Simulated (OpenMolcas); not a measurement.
# C6H10V (V(C5H4Me)H3): a chain of runs, part 2 of 3

OpenMolcas 26.06.

## 3. The excited states at CASSCF(1,5)/ANO-RCC-VDZP (DKH2, RICD fitting, 5 states averaged) (run 2)

Input file step2.input:

```
* C6H10V CASSCF
&GATEWAY
Coord
17
angstrom
V       -0.451870      -0.247740      -1.365260
C        0.378550       0.495150       0.555950
C        1.285620       1.678430       0.670760
C       -1.031610       0.521640       0.575980
C       -1.491230      -0.806720       0.520310
C       -0.367880      -1.659960       0.486620
C        0.781440      -0.860480       0.506180
H        2.245540       1.477740       0.191370
H        1.474840       1.903610       1.723900
H        0.839090       2.564470       0.213850
H       -1.647120       1.403690       0.728500
H       -2.523200      -1.128640       0.609700
H       -0.392660      -2.740090       0.533570
H        1.801880      -1.213720       0.575840
H        0.934650      -0.381350      -1.966590
H       -0.928240       0.543010      -2.569290
H       -0.907810      -1.549050      -1.991400
Basis=ANO-RCC-MB
Group=NoSym
&SEWARD
&RASSCF
FileOrb=$CurrDir/step1.RasOrb
Spin=2
Nactel=1 0 0
Inactive=34
Ras2=5
CIRoot=5 5 1
OrbListing=Nothing
>>> COPY $Project.RunFile RUNFIL1
>>> COPY $Project.RasOrb INPORB
&GATEWAY
Coord
17
angstrom
V       -0.451870      -0.247740      -1.365260
C        0.378550       0.495150       0.555950
C        1.285620       1.678430       0.670760
C       -1.031610       0.521640       0.575980
C       -1.491230      -0.806720       0.520310
C       -0.367880      -1.659960       0.486620
C        0.781440      -0.860480       0.506180
H        2.245540       1.477740       0.191370
H        1.474840       1.903610       1.723900
H        0.839090       2.564470       0.213850
H       -1.647120       1.403690       0.728500
H       -2.523200      -1.128640       0.609700
H       -0.392660      -2.740090       0.533570
H        1.801880      -1.213720       0.575840
H        0.934650      -0.381350      -1.966590
H       -0.928240       0.543010      -2.569290
H       -0.907810      -1.549050      -1.991400
Basis=ANO-RCC-VDZP
Group=NoSym
RICD
&SEWARD
>>> COPY $Project.RunFile RUNFIL2
&EXPBAS
&RASSCF
FileOrb=$Project.ExpOrb
Spin=2
Nactel=1 0 0
Inactive=34
Ras2=5
CIRoot=5 5 1
OrbListing=Nothing
OrbAppear=Compact
```

Launch:

```bash
export MOLCAS_MEM=1860
pymolcas step2.input > step2.log
```

Standard output:

```text
--- Start Module: gateway ---

                                              &GATEWAY

                       available to each process: 1.9 GB of memory, 1 thread

++    Symmetry information:
      ---------------------

                    Character Table for C1

                             E
                    a        1  x, y, xy, Rz, z, xz, Ry, yz, Rx, I
--

++    Basis set information:
      ----------------------

      Basis set label: V.ANO-RCC...4S3P1D.

      Electronic valence basis set:
      ------------------
      Associated Effective Charge  23.000000 au
      Associated Actual Charge     23.000000 au
      Nuclear Model: Point charge

      Shell  nPrim  nBasis  Cartesian Spherical Contaminant
         s      21       4        X
         p      15       3        X
         d      10       1                 X

      Basis set label: C.ANO-RCC...2S1P.

      Electronic valence basis set:
      ------------------
      Associated Effective Charge   6.000000 au
      Associated Actual Charge      6.000000 au
      Nuclear Model: Point charge

      Shell  nPrim  nBasis  Cartesian Spherical Contaminant
         s      14       2        X
         p       9       1        X

      Basis set label: H.ANO-RCC...1S.

      Electronic valence basis set:
      ------------------
      Associated Effective Charge   1.000000 au
      Associated Actual Charge      1.000000 au
      Nuclear Model: Point charge

      Shell  nPrim  nBasis  Cartesian Spherical Contaminant
         s       8       1        X
--

++    Molecular structure info:
      -------------------------

                    ************************************************
                    **** Cartesian Coordinates / bohr, angstrom ****
                    ************************************************

     Center  Label                x              y              z                     x              y              z
        1      V1              -0.853911      -0.468161      -2.579967             -0.451870      -0.247740      -1.365260
        2      C2               0.715356       0.935698       1.050593              0.378550       0.495150       0.555950
        3      C3               2.429470       3.171773       1.267553              1.285620       1.678430       0.670760
[... 13 lines of this table left out ...]
       17      H17             -1.715512      -2.927280      -3.763201             -0.907810      -1.549050      -1.991400

                    *************************************************
                    **** InterNuclear Distances / bohr, angstrom ****
                    *************************************************

     Atom centers         bohr        angstrom
   13 H13       6 C6      2.043614        1.081434
   14 H14       7 C7      2.044863        1.082095
   12 H12       5 C5      2.049796        1.084705
[... 11 lines of this table left out ...]
   15 H15       1 V1      2.867087        1.517197
   16 H16       1 V1
   10 H10       9 H9      3.338545        1.766682
    9 H9        8 H8      3.340057        1.767482
   10 H10       8 H8      3.359032        1.777523
[... 42 lines of this table left out ...]
   12 H12       1 V1      5.658731        2.994472
--

            Nuclear Potential Energy            463.99670680 au

--- Stop Module: gateway /rc=_RC_ALL_IS_WELL_ ---

--- Start Module: seward ---

                                              &SEWARD

                       available to each process: 1.9 GB of memory, 1 thread

               SEWARD will generate:
                  Multipole Moment integrals up to order  2
                  Kinetic Energy integrals
                  Nuclear Attraction integrals (point charge)
                  One-Electron Hamiltonian integrals
                  Velocity integrals
                  Relativistic Douglas-Kroll-Hess integrals:
                    - Parametrization         : EXP
                    - DKH order of Hamiltonian: 2
                    - DKH order of Properties : 0
                         - multipole moment operators
                         - electric potential operators
                         - contact operators
                  Orbital angular momentum around ( -0.3901  -0.2744  -0.4507 )
                  Velocity quadrupole around ( -0.3901  -0.2744  -0.4507 )
                  Atomic mean-field integrals
                  Two-Electron Repulsion integrals

                   Integrals are discarded if absolute value <: 1.00E-14
                   Integral cutoff threshold is set to       <: 1.00E-16

            Nuclear Potential Energy            463.99670680 au

      Basis set specifications :
      Symmetry species         a
      Basis functions           58

--- Stop Module: seward /rc=_RC_ALL_IS_WELL_ ---
--- Module seward spent 20 seconds ---

--- Start Module: rasscf ---

                                              &RASSCF

                       available to each process: 1.9 GB of memory, 1 thread

      Header of the ONEINT file:
      --------------------------

      OrdInt status: non-squared

      Cartesian coordinates in angstrom:
      -----------------------------------------------------
      No.  Label        X            Y            Z
      -----------------------------------------------------
       1   V1        -0.45187000  -0.24774000  -1.36526000
       2   C2         0.37855000   0.49515000   0.55595000
       3   C3         1.28562000   1.67843000   0.67076000
[... 13 lines of this table left out ...]
      17   H17       -0.90781000  -1.54905000  -1.99140000
      -----------------------------------------------------
      Nuclear repulsion energy =  463.99670680

[... 38 lines left out ...]
      weights                                0.200 0.200 0.200 0.200 0.200
[... 38 lines left out ...]
      Convergence after 16 iterations
[... 10 lines left out ...]
      printout of CI-coefficients larger than  0.05 for root  1
[... 1 line left out ...]
      conf/sym  11111     Coeff  Weight
[... 4 lines left out ...]
      energy=   -1180.767409
[... 6 lines left out ...]
      printout of CI-coefficients larger than  0.05 for root  3
[... 1 line left out ...]
      conf/sym  11111     Coeff  Weight
[... 5 lines left out ...]
      energy=   -1180.629739
[... 5 lines left out ...]
      printout of CI-coefficients larger than  0.05 for root  5
[... 1 line left out ...]
      conf/sym  11111     Coeff  Weight
[... 6 lines left out ...]
      Natural orbitals and occupation numbers for root  2
[... 5 lines left out ...]
      Natural orbitals and occupation numbers for root  4
[... 6 lines left out ...]
      *                                                    Final results                                                     *
[... 6 lines left out ...]
      RASSCF energy for state  5                  -1180.62771588
[... 12 lines left out ...]
::    RASSCF root number  1 Total energy:  -1180.79022800
[... 1 line left out ...]
::    RASSCF root number  3 Total energy:  -1180.76640596
[... 1 line left out ...]
::    RASSCF root number  5 Total energy:  -1180.62771588
[... 34 lines left out ...]
      Dipole Moment (debye):
[... 117 lines left out ...]
      Dipole Moment (debye):
[... 115 lines left out ...]
      Dipole Moment (debye):
[... 116 lines left out ...]
      Dipole Moment (debye):
[... 117 lines left out ...]
      Dipole Moment (debye):
[... 84 lines left out ...]
      Natural orbitals for root   2 are written to the RASORB.2 file
[... 1 line left out ...]
      Natural orbitals for root   4 are written to the RASORB.4 file
[... 1 line left out ...]
      Spin density orbitals for root   1 are written to the SPDORB.1 file
[... 1 line left out ...]
      Spin density orbitals for root   3 are written to the SPDORB.3 file
[... 1 line left out ...]
      Spin density orbitals for root   5 are written to the SPDORB.5 file
[... 225 lines left out ...]
      weights                                0.200 0.200 0.200 0.200 0.200
[... 38 lines left out ...]
      Convergence after 15 iterations
[... 10 lines left out ...]
      printout of CI-coefficients larger than  0.05 for root  1
[... 1 line left out ...]
      conf/sym  11111     Coeff  Weight
[... 5 lines left out ...]
      energy=   -1181.143182
[... 5 lines left out ...]
      printout of CI-coefficients larger than  0.05 for root  3
[... 1 line left out ...]
      conf/sym  11111     Coeff  Weight
[... 5 lines left out ...]
      energy=   -1181.027402
[... 4 lines left out ...]
      printout of CI-coefficients larger than  0.05 for root  5
[... 1 line left out ...]
      conf/sym  11111     Coeff  Weight
[... 6 lines left out ...]
      Natural orbitals and occupation numbers for root  2
[... 5 lines left out ...]
      Natural orbitals and occupation numbers for root  4
[... 6 lines left out ...]
      *                                                    Final results                                                     *
[... 6 lines left out ...]
      RASSCF energy for state  5                  -1181.02493106
[... 12 lines left out ...]
::    RASSCF root number  1 Total energy:  -1181.16526077
[... 1 line left out ...]
::    RASSCF root number  3 Total energy:  -1181.14025909
[... 1 line left out ...]
::    RASSCF root number  5 Total energy:  -1181.02493106
[... 34 lines left out ...]
      Dipole Moment (debye):
[... 117 lines left out ...]
      Dipole Moment (debye):
[... 115 lines left out ...]
      Dipole Moment (debye):
[... 116 lines left out ...]
      Dipole Moment (debye):
[... 50 lines left out ...]
      Total        0.1246   0.1265   0.1287   0.1254  -0.3655  -0.5466  -0.3218
--

      Natural Bond Order analysis for root number:  4

++    Natural Bond Order analysis
      ---------------------------
      Based on LoProp computed density
      -------------------------------------------------------------------------------------
      Atom A       Atom B       Bond Order
      -------------------------------------------------------------------------------------
      NBO located      0.948 non-bonded electrons on atom V1
      NBO located      0.975 non-bonded electrons on atom V1
      NBO located      0.993 non-bonded electrons on atom V1
      NBO located      0.998 non-bonded electrons on atom V1
      NBO located      1.000 non-bonded electrons on atom V1
      NBO located      1.000 non-bonded electrons on atom V1
      NBO located      1.000 non-bonded electrons on atom V1
      NBO located      1.000 non-bonded electrons on atom V1
      NBO located      0.999 non-bonded electrons on atom C2
      NBO located      0.998 non-bonded electrons on atom C3
      NBO located      1.000 non-bonded electrons on atom C4
      NBO located      0.999 non-bonded electrons on atom C5
      NBO located      0.999 non-bonded electrons on atom C6
      NBO located      0.999 non-bonded electrons on atom C7
      The remaining   26.360 electrons are to be considered as diffuse
--

--

      Von Neumann Entropy (Root   5) =  0.50000

      Mulliken population analysis for root number:  5
      -----------------------------------------------

++    Molecular charges:
      ------------------

      Mulliken charges per centre
      ---------------------------

                V1      C2      C3      C4      C5      C6      C7      H8      H9      H10     H11     H12
      Total   22.2895  6.0079  5.7995  6.0441  5.9792  5.8941  5.9339  1.0414  1.0524  1.0489  1.0545  1.0555

      N-E      0.7105 -0.0079  0.2005 -0.0441  0.0208  0.1059  0.0661 -0.0414 -0.0524 -0.0489 -0.0545 -0.0555

                H13     H14     H15     H16     H17
      Total    1.0616  1.0625  1.2312  1.1977  1.2461

      N-E     -0.0616 -0.0625 -0.2312 -0.1977 -0.2461

      Total electronic charge=   69.000000

      Total            charge=   -0.000000
--

      Expectation values of various properties for root number:  5
      -----------------------------------------------------------

++    Molecular properties:
      ---------------------

      Charge (e):
                      =   -0.0000
      Dipole Moment (debye):
      Origin of the operator (angstrom)=   -0.2064   -0.1452   -0.2385
                   X= -4.8918E-01               Y=  1.7770E+00               Z=  3.7907E+00           Total=  4.2150E+00
      Quadrupole Moment (debye*angstrom):
      Origin of the operator (angstrom)=   -0.2064   -0.1452   -0.2385
                  XX= -5.5228E+01              XY= -1.1106E+00              XZ=  8.3634E-01              YY= -5.5290E+01
                  YZ= -2.5309E+00              ZZ= -6.9480E+01
      In traceless form (debye*angstrom)
                  XX=  7.1567E+00              XY= -1.6659E+00              XZ=  1.2545E+00              YY=  7.0646E+00
                  YZ= -3.7964E+00              ZZ= -1.4221E+01
--

      Mulliken spin population analysis for root number:  5
      ---------------------------------------------------

++    Molecular charges:
      ------------------

      Mulliken spin population per centre
      ---------------------------

                V1      C2      C3      C4      C5      C6      C7      H8      H9      H10     H11     H12
      Total    0.6208  0.0325  0.0014  0.0022  0.0368  0.0153  0.0133 -0.0016  0.0002 -0.0002 -0.0000 -0.0013

                H13     H14     H15     H16     H17
      Total   -0.0024 -0.0024  0.1298  0.0008  0.1550

      Total electronic spin=    1.000000
--

      LoProp population analysis for root number:  5
      -----------------------------------------------

++    LoProp analysis:
      ----------------

++    Static properties:
      ------------------

      LoProp Charges per center

                   V1       C2       C3       C4       C5       C6       C7       H8       H9       H10
      Nuclear     23.0000   6.0000   6.0000   6.0000   6.0000   6.0000   6.0000   1.0000   1.0000   1.0000
      Electronic -21.3461  -6.0962  -6.2769  -6.2575  -6.2379  -6.1748  -6.1936  -0.8934  -0.8921  -0.8983

      Total        1.6539  -0.0962  -0.2769  -0.2575  -0.2379  -0.1748  -0.1936   0.1066   0.1079   0.1017

                   H11      H12      H13      H14      H15      H16      H17
      Nuclear      1.0000   1.0000   1.0000   1.0000   1.0000   1.0000   1.0000
      Electronic  -0.8751  -0.8737  -0.8712  -0.8743  -1.4390  -1.3308  -1.4693

      Total        0.1249   0.1263   0.1288   0.1257  -0.4390  -0.3308  -0.4693
--

      Natural Bond Order analysis for root number:  5

++    Natural Bond Order analysis
      ---------------------------
      Based on LoProp computed density
      -------------------------------------------------------------------------------------
      Atom A       Atom B       Bond Order
        V1           H16            0.775
      -------------------------------------------------------------------------------------
      NBO located      1.550 electrons involved in    1 bonds.
      NBO located      0.970 non-bonded electrons on atom V1
      NBO located      1.013 non-bonded electrons on atom V1
      NBO located      0.986 non-bonded electrons on atom V1
      NBO located      0.997 non-bonded electrons on atom V1
      NBO located      1.000 non-bonded electrons on atom V1
      NBO located      1.000 non-bonded electrons on atom V1
      NBO located      1.000 non-bonded electrons on atom V1
      NBO located      1.000 non-bonded electrons on atom V1
      NBO located      0.999 non-bonded electrons on atom C2
      NBO located      0.997 non-bonded electrons on atom C3
      NBO located      1.000 non-bonded electrons on atom C4
      NBO located      0.999 non-bonded electrons on atom C5
      NBO located      0.999 non-bonded electrons on atom C6
      NBO located      0.999 non-bonded electrons on atom C7
      The remaining   24.739 electrons are to be considered as diffuse
--

--

      Average orbitals are written to the RASORB file
      Natural orbitals for root   1 are written to the RASORB.1 file
      Natural orbitals for root   2 are written to the RASORB.2 file
      Natural orbitals for root   3 are written to the RASORB.3 file
      Natural orbitals for root   4 are written to the RASORB.4 file
      Natural orbitals for root   5 are written to the RASORB.5 file
      Spin density orbitals for root   1 are written to the SPDORB.1 file
      Spin density orbitals for root   2 are written to the SPDORB.2 file
      Spin density orbitals for root   3 are written to the SPDORB.3 file
      Spin density orbitals for root   4 are written to the SPDORB.4 file
      Spin density orbitals for root   5 are written to the SPDORB.5 file

--- Stop Module: rasscf /rc=_RC_ALL_IS_WELL_ ---
           step2.RasOrb step2.RasOrb.1 step2.RasOrb.2 step2.RasOrb.3 step2.RasOrb.4 step2.RasOrb.5 step2.rasscf.h5 step2.SpdOrb.1 step2.SpdOrb.2 step2.SpdOrb.3 step2.SpdOrb.4
           step2.SpdOrb.5 xmldump
--- Module rasscf spent 41 seconds ---

.##################.
.# Happy landing! #.
.##################.

    Timing: Wall=89.02 User=84.80 System=3.82
```

It took 89 s on 1 thread of AMD EPYC 7R43 (Zen 3), shared host; peak memory 0.41 GiB.

The roots found:

```tsv
excited state	energy (eV)
1	0.601
2	0.680
3	3.751
4	3.819
```

Run 3 isn't shown in full; the table further down has it.

(Continued in part 3 of 3.)
